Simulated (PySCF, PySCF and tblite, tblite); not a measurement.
# 3-aminophenylacetylene (C₈H₇N): conformers and averaged spectra, part 2 of 2

PySCF and tblite. Atoms count from 0.

## 7. Averages: properties at PBE0/pcSseg-1 in chloroform

What the job is given:

```
{"job": {"study": "conf", "smiles": "C#Cc1cccc(N)c1", "search": {"seed": 4825, "n_embed": 90, "ff_keep": 14, "window": 3.0, "nmax": 8, "temps": [180, 230, 298.15, 330, 400], "t_ref": 298.15, "order": 0.002, "geom": true}, "level": {"nmr": {"xc": "PBE0", "basis": "pcSseg-1", "solvent": "chloroform"}, "sp": {"xc": "PBE0", "basis": "def2-SVPD", "solvent": "chloroform"}, "j": {"xc": "B3LYP", "basis": {"default": "pcSseg-1", "H": "pcJ-1"}, "nuclei": ["H", "F", "P", "Si", "B"], "top": 4}}, "kind": "conf"}, "charge": 0, "multiplicity": 1}
C      3.450881    -1.251587     0.209401
C      2.276630    -0.957192     0.125049
C      0.891486    -0.614454     0.025442
C     -0.086060    -1.622545    -0.011824
C     -1.425592    -1.259538    -0.106916
C     -1.806671     0.076652    -0.165186
C     -0.840339     1.097726    -0.128474
N     -1.206669     2.422558    -0.233030
C      0.510652     0.732763    -0.033158
H      4.490014    -1.513508     0.283694
H      0.213660    -2.670041     0.034967
H     -2.194922    -2.035034    -0.135956
H     -2.864675     0.341114    -0.243253
H     -2.162744     2.649860     0.003218
H     -0.535948     3.107243     0.088243
H      1.282700     1.504926    -0.005777
```

What it wrote:

```text
conformer  sym    E(xTB)   E(DFT)   G(298.15 K)  weight  dipole/D
    1     C1      0.000    0.000    0.000   1.0000    2.849

mean shielding (ppm) by class
class atoms           180 K      230 K   298.15 K      330 K      400 K
  0 C  0             98.589     98.589     98.589     98.589     98.589
  1 C  1             96.247     96.247     96.247     96.247     96.247
  2 C  2             57.551     57.551     57.551     57.551     57.551
  3 C  3             57.892     57.892     57.892     57.892     57.892
  4 C  4             49.275     49.275     49.275     49.275     49.275
  5 C  5             65.922     65.922     65.922     65.922     65.922
  6 C  6             31.979     31.979     31.979     31.979     31.979
  7 N  7            188.856    188.856    188.856    188.856    188.856
  8 C  8             62.532     62.532     62.532     62.532     62.532
  9 H  9             27.846     27.846     27.846     27.846     27.846
 10 H  10            24.272     24.272     24.272     24.272     24.272
 11 H  11             23.92      23.92      23.92      23.92      23.92
 12 H  12            24.473     24.473     24.473     24.473     24.473
 13 H  13,14         27.655     27.655     27.655     27.655     27.655
 14 H  15            24.344     24.344     24.344     24.344     24.344
```

Run time: 2.2 min. Hardware: 1 thread of Intel Xeon at 2.70GHz, shared host. This counts the runs that the step sums up.

The search (ETKDG and KDG, MMFF94s, GFN2-xTB) embedded 90 structures, kept 1 distinct ones after the force field and 1 after xTB; 1 was carried on (window 3.0 kcal/mol at the search's own energies). Energies: PBE0/def2-SVPD in chloroform with D3(BJ).

Conformer by conformer (298 K):

```csv
no.,group,mirror pair,ΔE xTB,ΔE DFT,ΔG,weight (%),μ (D),C5–C6–N7–H13 (°),"A, B, C (GHz)"
1,C1,yes,0.00,0.00,0.00,100.0,2.85,22,"3.38, 1.20, 0.89"
```

Energies in kcal/mol. ΔG holds xTB vibrations and rotation, symmetry numbers and mirror pairs.

Shifts against references run at the same level (15N NH3 267.8, 1H TMS 31.25, 13C TMS 185.2 ppm of shielding), by class of atoms, at 298 K:

```csv
atoms,environment,average
C6,aromatic carbon bearing nitrogen,153.2
C4,aromatic CH,135.9
C2,substituted aromatic carbon,127.6
C3,aromatic CH,127.3
C8,aromatic CH,122.6
C5,aromatic CH,119.2
C1,alkyne carbon,88.9
C0,terminal alkyne carbon,86.6
H11,hydrogen on an aromatic CH,7.33
H10,hydrogen on an aromatic CH,6.98
H15,hydrogen on an aromatic CH,6.90
H12,hydrogen on an aromatic CH,6.77
"H13, H14",hydrogen on an aniline-type nitrogen,3.59
H9,hydrogen on a terminal alkyne carbon,3.40
N7,aniline-type nitrogen,78.9
```

Couplings (Hz, B3LYP/pcSseg-1+pcJ-1; one pair named for each class), from conformers that hold 100 % of the weight:

```csv
pair,bonds,average
H11–H12,3,9.0
H10–H11,3,8.6
H12–H15,4,2.2
H10–H15,4,1.1
H10–H12,4,0.5
```

Effective distances for nuclear Overhauser effects, ⟨r⁻⁶⟩^(−1/6) over all pairs of two classes (Å): H11···H12 2.47; H10···H11 2.50; H12···H13 2.68; H13···H15 2.68.

## 8. Shieldings, conformer 1: OPBE/pcSseg-1

What the job is given:

```
{"job": {"xc": "OPBE", "basis": "pcSseg-1", "kind": "nmr", "pop": false}, "charge": 0, "multiplicity": 1}
C      3.450881    -1.251587     0.209401
C      2.276630    -0.957192     0.125049
C      0.891486    -0.614454     0.025442
C     -0.086060    -1.622545    -0.011824
C     -1.425592    -1.259538    -0.106916
C     -1.806671     0.076652    -0.165186
C     -0.840339     1.097726    -0.128474
N     -1.206669     2.422558    -0.233030
C      0.510652     0.732763    -0.033158
H      4.490014    -1.513508     0.283694
H      0.213660    -2.670041     0.034967
H     -2.194922    -2.035034    -0.135956
H     -2.864675     0.341114    -0.243253
H     -2.162744     2.649860     0.003218
H     -0.535948     3.107243     0.088243
H      1.282700     1.504926    -0.005777
```

What it wrote:

```text
coarse grid: 14096 points
cycle   1  E = -363.4422313454  dE =  1.248e+00  |g| = 5.722e-01  |ddm| = 4.255e+00
cycle   2  E = -363.3913806955  dE =  5.085e-02  |g| = 7.225e-01  |ddm| = 1.483e+00
cycle   3  E = -363.5210155115  dE = -1.296e-01  |g| = 2.098e-01  |ddm| = 9.476e-01
cycle   4  E = -363.5322156693  dE = -1.120e-02  |g| = 7.236e-02  |ddm| = 2.330e-01
cycle   5  E = -363.5332227124  dE = -1.007e-03  |g| = 3.438e-02  |ddm| = 7.257e-02
cycle   6  E = -363.5335191328  dE = -2.964e-04  |g| = 1.112e-02  |ddm| = 4.347e-02
cycle   7  E = -363.5335521765  dE = -3.304e-05  |g| = 3.562e-03  |ddm| = 1.499e-02
cycle   8  E = -363.5335555908  dE = -3.414e-06  |g| = 9.590e-04  |ddm| = 4.784e-03
final grid: 138264 points
cycle   9  E = -363.5482075786  dE = -2.006e-04  |g| = 8.334e-03  |ddm| = 1.622e-01
cycle  10  E = -363.5481889249  dE =  1.865e-05  |g| = 1.194e-02  |ddm| = 2.850e-02
cycle  11  E = -363.5482242216  dE = -3.530e-05  |g| = 3.495e-03  |ddm| = 1.619e-02
cycle  12  E = -363.5482272361  dE = -3.014e-06  |g| = 1.112e-03  |ddm| = 3.695e-03
cycle  13  E = -363.5482275100  dE = -2.739e-07  |g| = 4.618e-04  |ddm| = 1.288e-03
cycle  14  E = -363.5482275585  dE = -4.855e-08  |g| = 1.855e-04  |ddm| = 5.851e-04
cycle  15  E = -363.5482275684  dE = -9.883e-09  |g| = 4.586e-05  |ddm| = 2.468e-04
cycle  16  E = -363.5482275689  dE = -5.034e-10  |g| = 1.759e-05  |ddm| = 6.125e-05
converged SCF energy = -363.5482275689

GIAO shielding tensors (ppm)
atom      isotropic    diamagn.    paramagn.     s11        s22        s33       span
  0 C      104.936     255.773    -150.837     48.731     57.767    208.310    159.578
  1 C       99.393     244.031    -144.638     -2.213     11.051    289.342    291.554
  2 C       66.021     256.430    -190.409    -21.528     54.806    164.785    186.313
  3 C       65.071     246.125    -181.054    -27.162     54.741    167.633    194.795
  4 C       59.297     250.813    -191.516    -40.901     46.826    171.966    212.866
  5 C       75.133     250.467    -175.334     -3.485     66.670    162.215    165.701
  6 C       45.142     253.593    -208.451    -33.971     17.086    152.312    186.283
  7 N      186.379     315.184    -128.805    154.700    159.289    245.148     90.448
  8 C       70.692     248.403    -177.711     -7.011     63.771    155.316    162.327
  9 H       28.165      33.860      -5.695     24.003     24.695     35.798     11.795
 10 H       24.357      30.804      -6.446     21.296     24.112     27.664      6.368
 11 H       24.131      29.325      -5.194     21.127     24.825     26.442      5.315
 12 H       24.844      30.868      -6.023     21.521     24.963     28.049      6.528
 13 H       28.116      30.344      -2.227     21.539     26.851     35.959     14.420
 14 H       28.088      31.317      -3.229     21.454     27.208     35.602     14.149
 15 H       24.633      32.371      -7.738     20.902     23.606     29.391      8.489
```

It took 46 s on 1 thread of Intel Xeon at 2.70GHz, shared host; peak memory 0.92 GiB.

In short: HOMO -5.03 eV, LUMO -1.57 eV; dipole 2.44 D.

## 9. Boltzmann average: properties at OPBE/pcSseg-1

What the job is given:

```
{"job": {"study": "conf", "smiles": "C#Cc1cccc(N)c1", "search": {"seed": 4825, "n_embed": 90, "ff_keep": 14, "window": 3.0, "nmax": 8, "temps": [180, 230, 298.15, 330, 400], "t_ref": 298.15, "order": 0.002, "geom": true}, "level": {"nmr": {"xc": "OPBE", "basis": "pcSseg-1"}, "change": "OPBE/pcSseg-1", "top": 4}, "kind": "conf"}, "charge": 0, "multiplicity": 1}
C      3.450881    -1.251587     0.209401
C      2.276630    -0.957192     0.125049
C      0.891486    -0.614454     0.025442
C     -0.086060    -1.622545    -0.011824
C     -1.425592    -1.259538    -0.106916
C     -1.806671     0.076652    -0.165186
C     -0.840339     1.097726    -0.128474
N     -1.206669     2.422558    -0.233030
C      0.510652     0.732763    -0.033158
H      4.490014    -1.513508     0.283694
H      0.213660    -2.670041     0.034967
H     -2.194922    -2.035034    -0.135956
H     -2.864675     0.341114    -0.243253
H     -2.162744     2.649860     0.003218
H     -0.535948     3.107243     0.088243
H      1.282700     1.504926    -0.005777
```

What it wrote:

```text
conformer  sym    E(xTB)   E(DFT)   G(298.15 K)  weight  dipole/D
    1     C1      0.000    0.000    0.000   1.0000    2.440

mean shielding (ppm) by class
class atoms           180 K      230 K   298.15 K      330 K      400 K
  0 C  0            104.936    104.936    104.936    104.936    104.936
  1 C  1             99.393     99.393     99.393     99.393     99.393
  2 C  2             66.021     66.021     66.021     66.021     66.021
  3 C  3             65.071     65.071     65.071     65.071     65.071
  4 C  4             59.297     59.297     59.297     59.297     59.297
  5 C  5             75.133     75.133     75.133     75.133     75.133
  6 C  6             45.142     45.142     45.142     45.142     45.142
  7 N  7            186.379    186.379    186.379    186.379    186.379
  8 C  8             70.692     70.692     70.692     70.692     70.692
  9 H  9             28.165     28.165     28.165     28.165     28.165
 10 H  10            24.357     24.357     24.357     24.357     24.357
 11 H  11            24.131     24.131     24.131     24.131     24.131
 12 H  12            24.844     24.844     24.844     24.844     24.844
 13 H  13,14         28.102     28.102     28.102     28.102     28.102
 14 H  15            24.633     24.633     24.633     24.633     24.633
```

It took 46 s on 1 thread of Intel Xeon at 2.70GHz, shared host. This counts the runs that the step sums up.

Against the first level, at 298 K (shifts, ppm; largest changes first):

```csv
atoms,PBE0/pcSseg-1 in chloroform,OPBE/pcSseg-1,change
C6,153.2,140.0,-13.2
C4,135.9,125.8,-10.1
C5,119.2,110.0,-9.2
C2,127.6,119.1,-8.5
C8,122.6,114.4,-8.2
C3,127.3,120.1,-7.2
C0,86.6,80.2,-6.4
C1,88.9,85.7,-3.2
N7,78.9,77.7,-1.2
"H13, H14",3.59,3.13,-0.46
```

Weights: from PBE0/def2-SVPD in chloroform energies 1: 100 %; from OPBE/pcSseg-1 energies 1: 100 % (with a dispersion term where the level has one and the same thermal terms, so they don't follow from the SCF energies alone). Times: 2.2 min and 46 s.

## 10. Outcome

What follows sums up all 2 parts.

```
                                         quantity                                                     value
                                       conformers      1; the first in weight is no. 1 (C1), 100 % at 298 K
                          root-mean-square dipole                                                    2.85 D
averaged 13C shifts (PBE0/pcSseg-1 in chloroform)  153.2, 135.9, 127.6, 127.3, 122.6, 119.2, 88.9, 86.6 ppm
 averaged 1H shifts (PBE0/pcSseg-1 in chloroform)                    7.33, 6.98, 6.90, 6.77, 3.59, 3.40 ppm
```

What this shows: The search found one conformer in the window, so the averages are its own values. Protons on O, N, S or Se exchange and bind to solvent, so their values hold for the lone molecule only. Going from PBE0/pcSseg-1 in chloroform to OPBE/pcSseg-1 moves C6 most, by 13.2 ppm.
